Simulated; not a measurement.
# Cl3In: molecular dynamics

Purpose: to follow the molecule's vibrations and see whether its bonds hold. The start is relaxed first. Runs: 150 steps of 1 fs under a Langevin thermostat at 300 K; 150 steps of 2 fs under a Nosé-Hoover thermostat at 2000 K.

Method: RKS PBE-D4/def2-SVP.

### Step 1. The structure to begin with

Bond lengths: In1–Cl2 2.440 Å, In1–Cl3 2.440 Å, In1–Cl4 2.440 Å. Angles: Cl2–In1–Cl3 120.0°, Cl2–In1–Cl4 120.0°, Cl3–In1–Cl4 120.0°.

Coordinates:

```xyz
4

In    0.0000    0.0000    0.0000
Cl    0.0000    0.0000    2.4400
Cl    2.1130    0.0000   -1.2200
Cl   -2.1130    0.0000   -1.2200
```

### Step 2. Relaxing the start

The input, input.yaml:

```yaml
crystal:
  periodic: [false, false, false]
  atoms:
    - { symbol: In, position_ang: [0.0, 0.0, 0.0] }
    - { symbol: Cl, position_ang: [0.0, 0.0, 2.44] }
    - { symbol: Cl, position_ang: [2.113, 0.0, -1.22] }
    - { symbol: Cl, position_ang: [-2.113, 0.0, -1.22] }
basis:
  gaussian: { orbitals: def2-SVP }
hamiltonian:
  xc: pbe
  dispersion: d4
relax:
  f_tol: 0.02
  max_steps: 40
```

On the command line:

```sh
dft run input.yaml --threads 1 --pin off --max-ram 2048MiB --backend cpu --events-out ev --progress --plain --runs-dir out
```

The log of the run, cut to the lines that bear on the results:

```text
Warning: RAYON_NUM_THREADS=1 ignored (pool sized by the plan → 1); use --threads N
[...]
Functional definition: PBE
[...]
901 factors; their error is unknown
[...]
mean field -42718.40394013 eV, -1569.8723892257 hartree, gradient 4.4e-5 eV, S^2 0.000000; 0 other end points of the search recorded, 0 dependent functions left out
[...]
reference -42718.40398330 eV, -1569.8723908121 hartree; 36, 36 occupied and 44, 44 virtual orbitals, 901 factors
relax step   1: F+E_penalty+E_count = -42718.53140030 eV  Δ(F+E_penalty+E_count) = +0.000e0 eV  max|allowed force component| = 1.094e0 eV/Å  Δτ_max = 0.0000 Å  (24 SCF iters, accepted)
[...]
relax step   4: F+E_penalty+E_count = -42718.70391718 eV  Δ(F+E_penalty+E_count) = +1.154e-3 eV  max|allowed force component| = 1.030e-1 eV/Å  Δτ_max = 0.0234 Å  (26 SCF iters, rejected (line search))
relax step   5: F+E_penalty+E_count = -42718.70507154 eV  Δ(F+E_penalty+E_count) = +0.000e0 eV  max|allowed force component| = 1.323e-2 eV/Å  Δτ_max = 0.0000 Å  (26 SCF iters, accepted)
901 factors; their error is unknown
mean field -42718.57151916 eV, -1569.8785476415 hartree, gradient 1.1e-5 eV, S^2 0.000000; 1 other end points of the search recorded, 0 dependent functions left out
[...]
reference -42718.57156248 eV, -1569.8785492334 hartree; 36, 36 occupied and 44, 44 virtual orbitals, 901 factors
Total energy: -42718.70511486 eV, -1569.8834571928 hartree
Atom 0 at     0.000000     0.000000     0.000080 Å, force     0.000000     0.000000    -0.000234 eV/Å
Atom 1 at    -0.000000    -0.000000     2.340843 Å, force    -0.000000    -0.000000     0.013229 eV/Å
Atom 2 at     2.027097    -0.000000    -1.170462 Å, force     0.011182    -0.000000    -0.006498 eV/Å
Atom 3 at    -2.027097    -0.000000    -1.170462 Å, force    -0.011182    -0.000000    -0.006498 eV/Å
Dipole moment:     0.000000    -0.000000     0.000127 e Å
```

It took 11 s on 1 thread of Arm Neoverse V1, shared host; peak memory 0.1 GiB.

Step by step:

| step | energy from step 1 (eV) | largest force component (eV/Å) |
| --- | --- | --- |
| 1 | 0.0000 | 1.0945 |
| 2 | -0.1346 | 0.6405 |
| 3 | -0.1737 | 0.0132 |
| 4x | -0.1725 | 0.1030 |
| 5 | -0.1737 | 0.0132 |

Step 1 is the start. 1 step was tried and not accepted (4; marked x where the table lists them).

After: Bond lengths: In1–Cl2 2.341 Å, In1–Cl3 2.341 Å, In1–Cl4 2.341 Å. Angles: Cl2–In1–Cl3 120.0°, Cl2–In1–Cl4 120.0°, Cl3–In1–Cl4 120.0°.

### Step 3. Run 1

150 steps of 1 fs under a Langevin thermostat at 300 K, from the relaxed start.

The input, input.yaml:

```yaml
crystal:
  periodic: [false, false, false]
  atoms:
    - { symbol: In, position_ang: [0.0, 0.0, 8.0e-05] }
    - { symbol: Cl, position_ang: [0.0, 0.0, 2.340843] }
    - { symbol: Cl, position_ang: [2.027097, 0.0, -1.170462] }
    - { symbol: Cl, position_ang: [-2.027097, 0.0, -1.170462] }
basis:
  gaussian: { orbitals: def2-SVP }
hamiltonian:
  xc: pbe
  dispersion: d4
md:
  timestep: 1.0
  n_steps: 150
  ensemble: nvt_langevin
  temperature: 300.0
  initial_velocities: maxwell_boltzmann
  seed: 564636
  friction: 0.05
```

On the command line:

```sh
dft run input.yaml --threads 1 --pin off --max-ram 2048MiB --backend cpu --events-out ev --progress --plain --runs-dir out
```

The log of the run, cut to the lines that bear on the results:

```text
Warning: RAYON_NUM_THREADS=1 ignored (pool sized by the plan → 1); use --threads N
[...]
[... 1 set-up line as earlier in the session ...]
[...]
901 factors; their error is unknown
[...]
mean field -42718.57151917 eV, -1569.8785476418 hartree, gradient 2.2e-5 eV, S^2 0.000000; 0 other end points of the search recorded, 0 dependent functions left out
[...]
reference -42718.57156249 eV, -1569.8785492336 hartree; 36, 36 occupied and 44, 44 virtual orbitals, 901 factors
md step     0: t =     0.00 fs  T =   225.0 K  F+E_penalty+E_count = -42718.70507155 eV  E_kin = 0.116334 eV  (25 SCF iters)
[...]
md step    19: t =    19.00 fs  T =   116.2 K  F+E_penalty+E_count = -42718.67718715 eV  E_kin = 0.060088 eV  (18 SCF iters)
[...]
md step    38: t =    38.00 fs  T =   427.2 K  F+E_penalty+E_count = -42718.68776191 eV  E_kin = 0.220890 eV  (24 SCF iters)
[...]
md step    57: t =    57.00 fs  T =   434.5 K  F+E_penalty+E_count = -42718.67163073 eV  E_kin = 0.224670 eV  (27 SCF iters)
[...]
md step    74: t =    74.00 fs  T =   126.9 K  F+E_penalty+E_count = -42718.57851042 eV  E_kin = 0.065595 eV  (18 SCF iters)
md step    75: t =    75.00 fs  T =   171.9 K  F+E_penalty+E_count = -42718.57965709 eV  E_kin = 0.088861 eV  (18 SCF iters)
```

### Step 4. The output, continued: dynamics from the start

Output, continued, cut to the lines that bear on the results:

```text
md step    76: t =    76.00 fs  T =   257.5 K  F+E_penalty+E_count = -42718.58296036 eV  E_kin = 0.133147 eV  (24 SCF iters)
[...]
md step    94: t =    94.00 fs  T =   508.7 K  F+E_penalty+E_count = -42718.63912035 eV  E_kin = 0.263009 eV  (25 SCF iters)
[...]
md step   112: t =   112.00 fs  T =   457.3 K  F+E_penalty+E_count = -42718.63749290 eV  E_kin = 0.236418 eV  (27 SCF iters)
[...]
md step   130: t =   130.00 fs  T =   268.3 K  F+E_penalty+E_count = -42718.64337512 eV  E_kin = 0.138735 eV  (27 SCF iters)
[...]
md step   148: t =   148.00 fs  T =   142.0 K  F+E_penalty+E_count = -42718.64811782 eV  E_kin = 0.073432 eV  (27 SCF iters)
[...]
md step   149: t =   149.00 fs  T =   128.5 K  F+E_penalty+E_count = -42718.64506964 eV  E_kin = 0.066416 eV  (27 SCF iters)
[...]
md step   150: t =   150.00 fs  T =   108.5 K  F+E_penalty+E_count = -42718.64151280 eV  E_kin = 0.056082 eV  (24 SCF iters)
Total energy: -42718.64155631 eV, -1569.8811214591 hartree
Atom 0 at    -0.013380     0.016943     0.140416 Å, force     0.927125    -0.191352    -0.898234 eV/Å
Atom 1 at    -0.027406     0.085934     2.419029 Å, force    -0.100126     0.082359     0.928894 eV/Å
Atom 2 at     2.135407    -0.158373    -0.883815 Å, force    -0.435876     0.084204     0.178541 eV/Å
Atom 3 at    -1.859891    -0.147968    -1.236699 Å, force    -0.391123     0.024789    -0.209201 eV/Å
Dipole moment:    -0.136786     0.073089     0.074966 e Å
```

It took 5.9 min on 1 thread of Arm Neoverse V1, shared host; peak memory 0.1 GiB.

### Step 5. Frames and traces

One step in 11; energies are changes from step 0:

| time (fs) | T (K) | potential energy change (meV/atom) |
| --- | --- | --- |
| 0.0 | 225 | 0.0 |
| 11.0 | 70 | 4.1 |
| 22.0 | 243 | 5.8 |
| 33.0 | 202 | 3.9 |
| 44.0 | 330 | 2.7 |
| 55.0 | 427 | 6.3 |
| 66.0 | 514 | 23.8 |
| 77.0 | 260 | 29.5 |
| 88.0 | 292 | 21.1 |
| 99.0 | 470 | 11.9 |
| 110.0 | 492 | 14.1 |
| 121.0 | 144 | 27.5 |
| 132.0 | 375 | 12.3 |
| 143.0 | 239 | 9.1 |
| 150.0 | 108 | 15.9 |

time (fs), T (K) and a bar:
```
      0.0        225 #########
      7.0        120 ##
     13.0         97 
     20.0        148 ####
     26.0        240 ##########
     33.0        202 #######
     39.0        415 ######################
     46.0        274 ############
     52.0        208 ########
     59.0        480 ###########################
     65.0        493 ############################
     72.0        190 #######
     78.0        261 ###########
     85.0        288 #############
     91.0        292 ##############
     98.0        526 ##############################
    104.0        386 ####################
    111.0        481 ###########################
    117.0        251 ###########
    124.0        163 #####
    130.0        268 ############
    137.0        409 ######################
    143.0        239 ##########
    150.0        108 #
```

### Step 6. Snapshots as a file

Positions (Å) and forces (eV/Å):

```xyz
4
time_fs=19.0 T=116 dE=0.0279
In    0.003    0.003   -0.019   -0.545   -0.039    0.871
Cl   -0.002   -0.056    2.356   -0.002    0.020   -0.406
Cl    1.993   -0.005   -1.150    0.673    0.008   -0.390
Cl   -2.034    0.016   -1.153   -0.126    0.011   -0.075
4
time_fs=38.0 T=427 dE=0.0173
In   -0.018    0.000   -0.007    0.510   -0.065    0.497
Cl    0.033   -0.086    2.345   -0.058    0.024   -0.134
Cl    2.057   -0.027   -1.084    0.040    0.019   -0.077
Cl   -1.995    0.016   -1.185   -0.492    0.022   -0.286
4
time_fs=56.0 T=406 dE=0.0290
In   -0.011    0.011    0.030    0.164   -0.064   -0.778
Cl    0.090   -0.017    2.340   -0.089    0.016    0.418
Cl    2.089   -0.064   -1.077   -0.351    0.030    0.122
Cl   -1.994    0.013   -1.261    0.276    0.018    0.238
4
time_fs=75.0 T=172 dE=0.1254
In    0.017    0.008    0.057   -0.017   -0.129   -2.026
Cl    0.156    0.082    2.319   -0.075    0.053    1.130
Cl    2.135   -0.113   -1.084   -0.645    0.046    0.284
Cl   -1.969   -0.029   -1.328    0.738    0.030    0.612
4
time_fs=94.0 T=509 dE=0.0660
In    0.010    0.033    0.058    0.467   -0.133   -0.571
Cl    0.125    0.119    2.406   -0.130    0.019   -0.164
Cl    2.153   -0.105   -1.054   -0.744    0.068    0.346
Cl   -1.939   -0.054   -1.309    0.408    0.047    0.388
4
time_fs=112.0 T=457 dE=0.0676
In    0.016    0.033    0.073   -0.855   -0.031    0.893
Cl    0.076    0.111    2.462   -0.149    0.017   -0.592
Cl    2.061   -0.120   -0.921    0.895   -0.033   -0.487
Cl   -1.916   -0.072   -1.268    0.110    0.048    0.187
4
time_fs=131.0 T=277 dE=0.0552
In    0.002    0.037    0.103   -0.734   -0.081    0.587
Cl    0.024    0.095    2.455   -0.130    0.049   -0.120
Cl    2.057   -0.120   -0.865    0.944   -0.021   -0.506
Cl   -1.906   -0.126   -1.235   -0.080    0.053    0.038
4
time_fs=150.0 T=108 dE=0.0636
In   -0.013    0.017    0.140    0.927   -0.191   -0.898
Cl   -0.027    0.086    2.419   -0.100    0.082    0.929
Cl    2.135   -0.158   -0.884   -0.436    0.084    0.178
Cl   -1.860   -0.148   -1.237   -0.391    0.025   -0.209
```

On run 1: Against a set 300 K the second half averages 308 K with a spread of 115 K. No bond forms or breaks.

### Step 7. Run 2

150 steps of 2 fs under a Nosé-Hoover thermostat at 2000 K, from the relaxed start.

Changes to input.yaml since step 3:

```diff
@@ -13,8 +13,7 @@
 md:
-  timestep: 1.0
+  timestep: 2.0
   n_steps: 150
-  ensemble: nvt_langevin
-  temperature: 300.0
+  ensemble: nvt_nose_hoover
+  temperature: 2000.0
   initial_velocities: maxwell_boltzmann
-  seed: 564636
-  friction: 0.05
+  seed: 483414
```

On the command line:

```sh
dft run input.yaml --threads 1 --pin off --max-ram 2048MiB --backend cpu --events-out ev --progress --plain --runs-dir out
```

The log of the run, cut to the lines that bear on the results:

```text
Warning: RAYON_NUM_THREADS=1 ignored (pool sized by the plan → 1); use --threads N
[...]
[... 1 set-up line as earlier in the session ...]
[...]
901 factors; their error is unknown
[...]
mean field -42718.57151917 eV, -1569.8785476418 hartree, gradient 2.2e-5 eV, S^2 0.000000; 0 other end points of the search recorded, 0 dependent functions left out
[...]
reference -42718.57156249 eV, -1569.8785492336 hartree; 36, 36 occupied and 44, 44 virtual orbitals, 901 factors
md step     0: t =     0.00 fs  T =  2000.0 K  F+E_penalty+E_count = -42718.70507155 eV  E_kin = 0.517040 eV  conserved = -42718.18803155 eV  (25 SCF iters)
[...]
md step    19: t =    38.00 fs  T =  1782.3 K  F+E_penalty+E_count = -42718.63253520 eV  E_kin = 0.460752 eV  conserved = -42718.18784549 eV  (25 SCF iters)
[...]
md step    38: t =    76.00 fs  T =   469.2 K  F+E_penalty+E_count = -42718.25691262 eV  E_kin = 0.121289 eV  conserved = -42718.18665470 eV  (26 SCF iters)
[...]
md step    57: t =   114.00 fs  T =   644.4 K  F+E_penalty+E_count = -42718.17775577 eV  E_kin = 0.166582 eV  conserved = -42718.18594258 eV  (26 SCF iters)
[...]
md step    74: t =   148.00 fs  T =  2049.3 K  F+E_penalty+E_count = -42718.31539927 eV  E_kin = 0.529797 eV  conserved = -42718.18597535 eV  (27 SCF iters)
md step    75: t =   150.00 fs  T =  2025.3 K  F+E_penalty+E_count = -42718.29200983 eV  E_kin = 0.523576 eV  conserved = -42718.18578856 eV  (27 SCF iters)
```

### Step 8. The output, continued: dynamics from the start

Output, continued, cut to the lines that bear on the results:

```text
md step    76: t =   152.00 fs  T =  2018.9 K  F+E_penalty+E_count = -42718.27367251 eV  E_kin = 0.521936 eV  conserved = -42718.18569096 eV  (27 SCF iters)
[...]
md step    94: t =   188.00 fs  T =  1952.8 K  F+E_penalty+E_count = -42718.00616322 eV  E_kin = 0.504851 eV  conserved = -42718.18527036 eV  (28 SCF iters)
[...]
md step   112: t =   224.00 fs  T =  3673.9 K  F+E_penalty+E_count = -42718.31244463 eV  E_kin = 0.949770 eV  conserved = -42718.18607596 eV  (26 SCF iters)
[...]
md step   130: t =   260.00 fs  T =  2735.5 K  F+E_penalty+E_count = -42718.05272604 eV  E_kin = 0.707176 eV  conserved = -42718.18725531 eV  (27 SCF iters)
[...]
md step   148: t =   296.00 fs  T =   268.4 K  F+E_penalty+E_count = -42717.43106634 eV  E_kin = 0.069399 eV  conserved = -42718.18443318 eV  (29 SCF iters)
[...]
md step   149: t =   298.00 fs  T =   189.2 K  F+E_penalty+E_count = -42717.41052654 eV  E_kin = 0.048903 eV  conserved = -42718.18439942 eV  (29 SCF iters)
[...]
md step   150: t =   300.00 fs  T =   159.2 K  F+E_penalty+E_count = -42717.40274189 eV  E_kin = 0.041157 eV  conserved = -42718.18440077 eV  (27 SCF iters)
Total energy: -42717.40278364 eV, -1569.8355974033 hartree
Atom 0 at     0.023178    -0.024508    -0.137390 Å, force    -1.444243     0.087346    -1.943440 eV/Å
Atom 1 at     0.212952     0.026320     2.104843 Å, force    -0.224783     0.011065     1.817562 eV/Å
Atom 2 at     2.384772     0.029283    -0.660731 Å, force    -0.748550    -0.040014    -0.435133 eV/Å
Atom 3 at    -2.672793     0.023776    -0.998947 Å, force     2.417576    -0.058397     0.561010 eV/Å
Dipole moment:     0.170768    -0.037832    -0.127965 e Å
```

Run time: 5.8 min. Hardware: 1 thread of Arm Neoverse V1, shared host; peak memory 0.11 GiB.

### Step 9. The trajectory

One step in 8; energies are changes from step 0:

| time (fs) | T (K) | potential energy change (meV/atom) | conserved energy change (meV/atom) |
| --- | --- | --- | --- |
| 0.0 | 2000 | 0.0 | 0.00 |
| 16.0 | 665 | 87.0 | 0.48 |
| 32.0 | 1461 | 37.0 | 0.08 |
| 48.0 | 1410 | 45.9 | 0.21 |
| 64.0 | 289 | 122.0 | 0.42 |
| 80.0 | 687 | 99.3 | 0.31 |
| 96.0 | 1437 | 63.4 | 0.16 |
| 112.0 | 701 | 126.8 | 0.49 |
| 128.0 | 1440 | 93.8 | 0.27 |
| 144.0 | 2111 | 84.4 | 0.39 |
| 160.0 | 2178 | 113.8 | 0.51 |
| 176.0 | 2145 | 146.2 | 0.63 |
| 192.0 | 1975 | 177.8 | 0.68 |
| 208.0 | 2535 | 157.9 | 0.71 |
| 224.0 | 3674 | 98.2 | 0.49 |
| 240.0 | 2814 | 157.8 | 0.16 |
| 256.0 | 1870 | 219.3 | 0.66 |
| 272.0 | 3240 | 129.6 | 0.43 |
| 288.0 | 1016 | 270.3 | 0.81 |
| 300.0 | 159 | 325.6 | 0.91 |

time (fs), T (K) and a bar:
```
      0.0       2000 ################
     14.0        840 ######
     26.0        869 ######
     40.0       1791 ##############
     52.0       1075 ########
     66.0        250 #
     78.0        573 ####
     92.0       1349 ##########
    104.0       1201 #########
    118.0        691 #####
    130.0       1606 #############
    144.0       2111 #################
    156.0       2071 #################
    170.0       2275 ##################
    182.0       2005 ################
    196.0       2036 ################
    208.0       2535 #####################
    222.0       3598 ##############################
    234.0       3595 ##############################
    248.0       1243 #########
    260.0       2735 ######################
    274.0       3022 #########################
    286.0       1284 ##########
    300.0        159
```

Maxima of the velocity power spectrum (cm⁻¹, relative height; resolution about 220 cm⁻¹): 330 (100).

### Step 10. Snapshots as a file

Extended XYZ, with forces in eV/Å:

```xyz
4
time_fs=38.0 T=1782 dE=0.0725
In    0.057    0.010    0.058   -0.927   -0.034   -0.047
Cl   -0.129   -0.012    2.385    0.109    0.012    0.022
Cl    1.877   -0.011   -1.343    0.674    0.007   -0.216
Cl   -1.934   -0.010   -1.232    0.144    0.015    0.241
4
time_fs=76.0 T=469 dE=0.4482
In    0.053    0.017    0.061    0.801   -0.086    1.037
Cl   -0.224   -0.019    2.604    0.352    0.042   -1.912
Cl    1.906   -0.018   -1.547   -0.616    0.033    0.993
Cl   -1.853   -0.016   -1.254   -0.538    0.012   -0.117
4
time_fs=112.0 T=701 dE=0.5073
In    0.111    0.015    0.140   -1.232   -0.023   -3.918
Cl   -0.214   -0.014    2.282   -0.280   -0.022    3.214
Cl    1.776   -0.015   -1.450    0.671    0.013   -0.107
Cl   -1.920   -0.018   -1.286    0.841    0.033    0.810
4
time_fs=150.0 T=2025 dE=0.4131
In    0.038    0.006    0.001    2.231   -0.013    2.744
Cl   -0.212   -0.007    2.495    0.334    0.015   -1.566
Cl    1.936   -0.005   -1.389    0.048    0.008    0.278
Cl   -1.847   -0.008   -1.108   -2.613   -0.011   -1.456
4
time_fs=188.0 T=1953 dE=0.6989
In    0.036   -0.006    0.018   -0.164    0.037   -1.251
Cl   -0.107    0.006    2.410    0.135   -0.008   -0.635
Cl    2.279    0.009   -1.314   -1.814   -0.016    1.066
Cl   -2.288    0.005   -1.155    1.843   -0.013    0.820
4
time_fs=224.0 T=3674 dE=0.3926
In    0.035   -0.016   -0.091   -3.405    0.024   -0.408
Cl    0.062    0.020    2.184   -0.101   -0.003    1.263
Cl    2.094    0.019   -0.889    2.100    0.015   -1.190
Cl   -2.271    0.014   -1.001    1.406   -0.036    0.335
4
time_fs=262.0 T=3086 dE=0.5616
In   -0.084   -0.025   -0.222    2.905    0.096    2.316
Cl    0.202    0.032    2.243   -0.383   -0.056   -1.032
Cl    2.283    0.031   -0.665   -0.812   -0.047   -0.430
Cl   -2.212    0.019   -0.858   -1.711    0.007   -0.853
4
time_fs=300.0 T=159 dE=1.3023
In    0.023   -0.025   -0.137   -1.444    0.087   -1.943
Cl    0.213    0.026    2.105   -0.225    0.011    1.818
Cl    2.385    0.029   -0.661   -0.749   -0.040   -0.435
Cl   -2.673    0.024   -0.999    2.418   -0.058    0.561
```

On run 2: Against a set 2000 K the second half averages 2292 K with a spread of 886 K. The conserved energy strays from its start by at most 1.27 meV/atom, 1.1 % of the mean kinetic energy, which is good for a step of 2 fs. The bonding pattern survives the run.

### Step 11. Summary of results

| quantity | value |
| --- | --- |
| relaxation of the start | 3 moves, 0.174 eV lower |
| run 1: length | 150 steps of 1 fs |
| run 1: temperature, first and last step | 225 and 108 K |
| run 1: temperature, second half | mean 308 K, from 108 to 526 K |
| run 1: potential energy, second half | +17 meV/atom from this run's first step |
| run 1: bonds formed or broken | 0 |
| run 2: length | 150 steps of 2 fs |
| run 2: temperature, first and last step | 2000 and 159 K |
| run 2: temperature, second half | mean 2292 K, from 159 to 3742 K |
| run 2: potential energy, second half | +168 meV/atom from this run's first step |
| run 2: largest change of the conserved energy | 1.27 meV/atom |
| run 2: bonds formed or broken | 0 |

Mean temperatures of the second halves: 308 K, 2292 K. No bond formed or broke in any run. 300 fs on 4 atoms is far too short and small for converged averages.
